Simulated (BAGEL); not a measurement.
**CH5FOSi (SMILES CO[SiH2]F): B3LYP/6-31G(d) (density fitting with qzvpp-jkfit, spherical functions)**

What is the energy change on altering one bond length of CH5FOSi at B3LYP/6-31G* (density fitting with qzvpp-jkfit, spherical functions)? 

The calculation is run with BAGEL 1.2.2.

5 further runs of the same task are left out: 5 that didn't finish.

### 1 The system as given

CH5FOSi: 9 atoms, total charge 0, spin state singlet. As SMILES, `CO[SiH2]F`. The coordinates come from a PBE0-D4/def2-TZVP relaxation. This is one conformer, not always the lowest.

Bond lengths: C1–O2 1.412 Å, O2–Si3 1.623 Å, Si3–F4 1.598 Å, C1–H5 1.094 Å, C1–H6 1.091 Å, C1–H7 1.096 Å, Si3–H8 1.474 Å, Si3–H9 1.483 Å. Some angles: C1–O2–Si3 125.2°, O2–Si3–F4 111.1°, O2–C1–H5 110.6°, O2–C1–H6 108.3°, O2–C1–H7 111.7°, O2–Si3–H8 106.8°, O2–Si3–H9 110.6°, F4–Si3–H8 108.2°, F4–Si3–H9 105.9°, H5–C1–H6 108.8°.

### 2 The energy at B3LYP/6-31G(d) (density fitting with qzvpp-jkfit, spherical functions)

job.json

```json
{ "bagel" : [

{
  "title" : "molecule",
  "basis" : "6-31gs.json",
  "df_basis" : "qzvpp-jkfit",
  "angstrom" : "true",
  "geometry" : [
    { "atom" : "C", "xyz" : [   -0.280200,    1.150700,   -0.688400 ] },
    { "atom" : "O", "xyz" : [   -0.743600,   -0.064200,   -0.138000 ] },
    { "atom" : "Si", "xyz" : [    0.168900,   -1.127700,    0.679900 ] },
    { "atom" : "F", "xyz" : [    1.202000,   -1.865200,   -0.290100 ] },
    { "atom" : "H", "xyz" : [    0.189600,    0.979000,   -1.660800 ] },
    { "atom" : "H", "xyz" : [   -1.135900,    1.813600,   -0.823000 ] },
    { "atom" : "H", "xyz" : [    0.443400,    1.643500,   -0.029000 ] },
    { "atom" : "H", "xyz" : [   -0.748200,   -2.141700,    1.231900 ] },
    { "atom" : "H", "xyz" : [    0.992400,   -0.434200,    1.700300 ] }
  ]
},
{
  "title" : "ks",
  "xc_func" : "b3lyp",
  "charge" : 0
},
{
  "title" : "print",
  "file" : "orbitals.molden",
  "orbitals" : "true"
}

]}
```

The basis set 6-31G* is read from a file made from the Basis Set Exchange's data (not shown).

Launch:

```console
$ BAGEL_NUM_THREADS=1 BAGEL job.json > job.out
```

What it wrote:

```text
* using 1 threads per process

  ===============================================================
  ===============================================================

  *** Geometry ***

  { "atom" : "C", "xyz" : [     -0.529501,      2.174508,     -1.300887 ] },
  { "atom" : "O", "xyz" : [     -1.405200,     -0.121320,     -0.260782 ] },
  { "atom" : "Si", "xyz" : [      0.319175,     -2.131044,      1.284825 ] },
  { "atom" : "F", "xyz" : [      2.271451,     -3.524717,     -0.548210 ] },
  { "atom" : "H", "xyz" : [      0.358292,      1.850042,     -3.138457 ] },
  { "atom" : "H", "xyz" : [     -2.146540,      3.427207,     -1.555245 ] },
  { "atom" : "H", "xyz" : [      0.837905,      3.105765,     -0.054802 ] },
  { "atom" : "H", "xyz" : [     -1.413893,     -4.047226,      2.327954 ] },
  { "atom" : "H", "xyz" : [      1.875364,     -0.820519,      3.213101 ] },

  Number of auxiliary basis functions:      447

  Since a DF basis is specified, we compute 2- and 3-index integrals:
    o Being stored without compression. Storage requirement is 0.018 GB

  Number of basis functions:       70
  Number of electrons      :       42

    * METHOD: MOLECULE                             0.20

  *** Kohn-Sham DFT ***

    * Removing 15653 points whose weight is below 1.00e-10
    * Grid points: 118501

  === Nuclear Repulsion ===
   182.2719745510

       - DIIS with orbital gradients will be used.

  === KS iteration (b3lyp / 6-31gs.json) ===
      0       -473.74193039          0.14909680           0.35
      1       -433.34657718          0.17739368           0.34
      2       -461.84452846          0.18813154           0.33
      3       -490.35793062          0.10992766           0.33
      4       -502.37744919          0.08985376           0.34
      5       -505.27153692          0.03334000           0.34
      6       -505.60323178          0.02081565           0.34
      7       -505.67207743          0.01516808           0.34
      8       -505.74961704          0.00303435           0.34
      9       -505.75284297          0.00072478           0.34
     10       -505.75301060          0.00025840           0.34
     11       -505.75302912          0.00010537           0.34
     12       -505.75303290          0.00001582           0.34
     13       -505.75303298          0.00000797           0.34
     14       -505.75303299          0.00000398           0.34
     15       -505.75303300          0.00000122           0.34
     16       -505.75303300          0.00000023           0.34
     17       -505.75303300          0.00000012           0.34
     18       -505.75303300          0.00000004           0.34
     19       -505.75303300          0.00000001           0.34
    * SCF iteration converged.

    * Permanent dipole moment:
           (   -0.002437,    -0.620896,    -0.123256) a.u.

    * METHOD: KS                                   7.35

    * METHOD: PRINT                                0.01

  ===============================================================
```

It took 7.8 s on 1 thread of Arm Neoverse V1, shared host; peak memory 0.41 GiB.

### 3 The distorted shape at the same level

job.json

```json
{ "bagel": [

{
  "title": "molecule",
  "basis": "6-31gs.json",
  "df_basis": "qzvpp-jkfit",
  "angstrom": true,
  "geometry": [
    { "atom": "C", "xyz": [   -0.553946,    1.469745,   -0.933766 ] },
    { "atom": "O", "xyz": [   -1.017346,    0.254845,   -0.383366 ] },
    { "atom": "Si", "xyz": [    0.168900,   -1.127700,    0.679900 ] },
    { "atom": "F", "xyz": [    1.202000,   -1.865200,   -0.290100 ] },
    { "atom": "H", "xyz": [   -0.084146,    1.298045,   -1.906166 ] },
    { "atom": "H", "xyz": [   -1.409646,    2.132645,   -1.068366 ] },
    { "atom": "H", "xyz": [    0.169654,    1.962545,   -0.274366 ] },
    { "atom": "H", "xyz": [   -0.748200,   -2.141700,    1.231900 ] },
    { "atom": "H", "xyz": [    0.992400,   -0.434200,    1.700300 ] }
  ]
},
{ "title": "ks", "xc_func": "b3lyp" },
{ "title": "print", "file": "orbitals.molden", "orbitals": true }

]}
```

The basis set 6-31G* is read from a file made from the Basis Set Exchange's data (not shown).

Launch:

```console
$ BAGEL_NUM_THREADS=1 BAGEL job.json > job.out
```

What it wrote:

```text
* using 1 threads per process

  ===============================================================
  ===============================================================

  *** Geometry ***

  { "atom" : "C", "xyz" : [     -1.046806,      2.777416,     -1.764562 ] },
  { "atom" : "O", "xyz" : [     -1.922505,      0.481587,     -0.724457 ] },
  { "atom" : "Si", "xyz" : [      0.319175,     -2.131044,      1.284825 ] },
  { "atom" : "F", "xyz" : [      2.271451,     -3.524717,     -0.548210 ] },
  { "atom" : "H", "xyz" : [     -0.159013,      2.452950,     -3.602132 ] },
  { "atom" : "H", "xyz" : [     -2.663845,      4.030115,     -2.018919 ] },
  { "atom" : "H", "xyz" : [      0.320600,      3.708673,     -0.518477 ] },
  { "atom" : "H", "xyz" : [     -1.413893,     -4.047226,      2.327954 ] },
  { "atom" : "H", "xyz" : [      1.875364,     -0.820519,      3.213101 ] },

  Number of auxiliary basis functions:      447

  Since a DF basis is specified, we compute 2- and 3-index integrals:
    o Being stored without compression. Storage requirement is 0.018 GB

  Number of basis functions:       70
  Number of electrons      :       42

    * METHOD: MOLECULE                             0.20

  *** Kohn-Sham DFT ***

    * Removing 14841 points whose weight is below 1.00e-10
    * Grid points: 119313

  === Nuclear Repulsion ===
   166.6258571022

       - DIIS with orbital gradients will be used.

  === KS iteration (b3lyp / 6-31gs.json) ===
      0       -470.35343974          0.13297457           0.37
      1       -411.72558769          0.19056439           0.35
      2       -380.08921028          0.21912195           0.35
      3       -472.78710116          0.16934504           0.35
      4       -502.87479499          0.08021974           0.35
      5       -500.04052261          0.09580123           0.35
      6       -505.56946468          0.01562583           0.35
      7       -505.67387629          0.00647926           0.35
      8       -505.68446910          0.00400422           0.35
      9       -505.68994223          0.00102400           0.35
     10       -505.69040168          0.00016106           0.35
     11       -505.69040987          0.00007992           0.35
     12       -505.69041216          0.00001034           0.35
     13       -505.69041221          0.00000134           0.35
     14       -505.69041221          0.00000064           0.35
     15       -505.69041221          0.00000042           0.35
     16       -505.69041221          0.00000014           0.35
     17       -505.69041221          0.00000004           0.35
     18       -505.69041221          0.00000002           0.35
     19       -505.69041221          0.00000001           0.35
    * SCF iteration converged.

    * Permanent dipole moment:
           (   -0.325920,    -0.039733,    -0.569992) a.u.

    * METHOD: KS                                   7.61

    * METHOD: PRINT                                0.01

  ===============================================================
```

Run time: 8.1 s. Hardware: 1 thread of Arm Neoverse V1, shared host; peak memory 0.41 GiB.

### 4 What came out

Level: B3LYP/6-31G* (density fitting with qzvpp-jkfit, spherical functions).

| quantity | value |
| --- | --- |
| first shape: total energy | -505.75303 Eh |
| first shape: dipole moment | 1.61 D |
| first shape: HOMO energy | -8.27 eV |
| first shape: LUMO energy | 1.15 eV |
| first shape: HOMO–LUMO gap | 9.41 eV |
| distorted shape: total energy | -505.69041 Eh |
| distorted shape: dipole moment | 1.67 D |
| distorted shape: HOMO energy | -6.72 eV |
| distorted shape: LUMO energy | -0.68 eV |
| distorted shape: HOMO–LUMO gap | 6.04 eV |
| energy change with the O2–Si3 bond stretched from 1.623 to 2.109 Å | 1.704 eV |

In words: With the O2–Si3 bond stretched from 1.623 to 2.109 Å the energy rises by 1.70 eV (39 kcal/mol). The first shape isn't relaxed at this level, so the change isn't measured from a minimum.
